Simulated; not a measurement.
# Fe4N: the cost of one run

Computed with an electronic-structure code (DFT PBE, scalar-relativistic, plane waves, PAW, unless a step's input says otherwise).

These runs use a low cutoff (300 eV) and a coarse mesh on purpose, to show what cheap settings give: their numbers aren't properties of the material.

### Step 1. Starting point

Symmetry: Pm-3m, No. 221, cubic system. Conventional cell: a = 3.802 Å, b = 3.802 Å, c = 3.802 Å, α = 90.00°, β = 90.00°, γ = 90.00°. Fe (site symmetry 4/mmm) is surrounded by 2 N at 1.90 Å. Fe (site symmetry m-3m) is surrounded by 12 Fe at 2.69 Å. N (site symmetry m-3m) has 6 Fe at 1.90 Å as nearest neighbours.

As a file:

```
CELL_PARAMETERS angstrom
3.80230 0.00000 0.00000
0.00000 3.80230 0.00000
0.00000 0.00000 3.80230
ATOMIC_POSITIONS crystal
Fe 0.50000 0.00000 0.00000
Fe 0.00000 0.50000 0.00000
Fe 0.00000 0.00000 0.50000
Fe 0.50000 0.50000 0.50000
N 0.00000 0.00000 0.00000
```

Starting moments: Fe 2.50 μB.

### Step 2. At the starting volume

Contents of input.yaml:

```yaml
crystal:
  lattice:
    - [3.8023, 0.0, 0.0]
    - [0.0, 3.8023, 0.0]
    - [0.0, 0.0, 3.8023]
  atoms:
    - { symbol: Fe, position: [0.5, 0.0, 0.0], spin: 2.5 }
    - { symbol: Fe, position: [0.0, 0.5, 0.0], spin: 2.5 }
    - { symbol: Fe, position: [0.0, 0.0, 0.5], spin: 2.5 }
    - { symbol: Fe, position: [0.5, 0.5, 0.5], spin: 2.5 }
    - { symbol: "N", position: [0.0, 0.0, 0.0] }
basis:
  ecutwfc: 300
  ecutrho_ratio: 4
kpoints:
  mp_grid: { grid: [4, 4, 4] }
hamiltonian:
  xc: pbe
scf:
  occupations: { method: gaussian, width: 0.05 }
output:
  forces: true
  stress: true
  eigenvalues: true
  populations: true
magnetization:
  spin_polarized: true
```

Command:

```
> dft run input.yaml --threads 1 --pin off --max-ram 2560MiB --backend cpu --events-out ev --progress --plain --runs-dir out
```

**Question.** How long does this run take on 1 thread of Arm Neoverse N1, shared host, and how much memory does it need?

About 9.9 s, with a peak of 0.35 GiB.
